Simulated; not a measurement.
# TaWC2: what a guessed cell relaxes into

Aim: relax a trial structure of TaWC2 and see where it ends.

Computed with an electronic-structure code (DFT PBE, scalar-relativistic, plane waves, PAW, unless a step's input says otherwise).

## 1. The system as given

The structure is hexagonal, space group P6/mmm (No. 191). The conventional cell has a = 3.697 Å, b = 3.697 Å, c = 6.069 Å, α = 90.00°, β = 90.00°, γ = 120.00°. Ta (site symmetry 6/mmm) is surrounded by 2 C at 1.55 Å. W (site symmetry 6/mmm) has 2 C at 1.48 Å as nearest neighbours. C (site symmetry 6mm) is surrounded by 1 W at 1.48 Å and 1 Ta at 1.55 Å.

Coordinates:

```cif
data_structure
_symmetry_space_group_name_H-M 'P6/mmm'
_symmetry_Int_Tables_number 191
_cell_length_a 3.6971
_cell_length_b 3.6971
_cell_length_c 6.0694
_cell_angle_alpha 90.000
_cell_angle_beta 90.000
_cell_angle_gamma 120.000
_cell_volume 71.85
loop_
_atom_site_label
_atom_site_type_symbol
_atom_site_symmetry_multiplicity
_atom_site_Wyckoff_symbol
_atom_site_fract_x
_atom_site_fract_y
_atom_site_fract_z
_atom_site_occupancy
Ta1 Ta 1 a 0.00000 0.00000 0.00000 1
W1 W 1 b 0.00000 0.00000 0.50000 1
C1 C 2 e 0.00000 0.00000 0.25538 1
```

Recipe of the guess: random cell by space group and Wyckoff sites (P6/mmm, No. 191). Lengths come from tabulated atomic sizes and are only a guess.

## 2. Probe: one point on a coarse mesh

Contents of input.yaml:

```yaml
crystal:
  lattice:
    - [3.69710297, 0.0, 0.0]
    - [-1.84855148, 3.20178509, 0.0]
    - [0.0, 0.0, 6.06937825]
  atoms:
    - { symbol: Ta, position: [0.0, 0.0, 0.0] }
    - { symbol: W, position: [0.0, 0.0, 0.5] }
    - { symbol: C, position: [0.0, 0.0, 0.25537654] }
    - { symbol: C, position: [0.0, 0.0, 0.74462346] }
basis:
  ecutwfc: 420
kpoints:
  mp_grid: { grid: [6, 6, 4] }
hamiltonian:
  xc: pbe
scf:
  occupations: { method: gaussian, width: 0.1 }
  lower_state_search: "off"
output:
  forces: true
  stress: true
  eigenvalues: true
```

Started as:

```bash
$ dft run input.yaml --threads 1 --pin off --max-ram 2560MiB --backend cpu --events-out ev --progress --plain --runs-dir out
```

Standard output (excerpt; [...] marks lines left out):

```text
[...]
SCF converged after 8 iterations
Free energy (F): -20791.288589 eV
[...]
E sigma→0 (E₀):  -20791.279758 eV
Entropy (-TS):   -0.017661 eV (-4.415 meV/atom)
Fermi energy:    10.003233 eV
[...]
--- Forces (eV/Å), atoms counted from 1 ---
  atom   1  Ta     0.00000000     0.00000000     0.00000000
  atom   2  W      0.00000000     0.00000000     0.00000000
  atom   3  C      0.00000000     0.00000000    -4.32960865
  atom   4  C      0.00000000     0.00000000     4.32960865
[...]
--- Stress (GPa, compression-positive) ---
      -15.208013       0.000000       0.000000
        0.000000     -15.208013       0.000000
        0.000000       0.000000     321.677601
  P = ⅓ Tr σ = 97.0872 GPa (970.872 kbar)
--- Band table (eV; the first three rows and the last of 21) ---
  k-point 0: bands = ["-64.4314", "-58.4227", "-31.3371", "-28.2756", "-28.2756", "-27.1239", "-24.7196", "-24.7196", "-3.5038", "1.8196", "3.2897", "3.2897", "4.4729", "5.5672", "7.6594", "9.0964", "9.0964", "9.8001", "9.8001", "10.7365", "10.7365", "10.8031"]
[...]
```

It took 3.9 s on 1 thread of Arm Neoverse N1, shared host; peak memory 0.34 GiB.

From the probe: pressure 97.1 GPa, largest force 4.33 eV/Å, gap on this mesh none (metal). A guess like this is first relaxed loosely on the coarse mesh.

(Continued in part 2 of 3.)
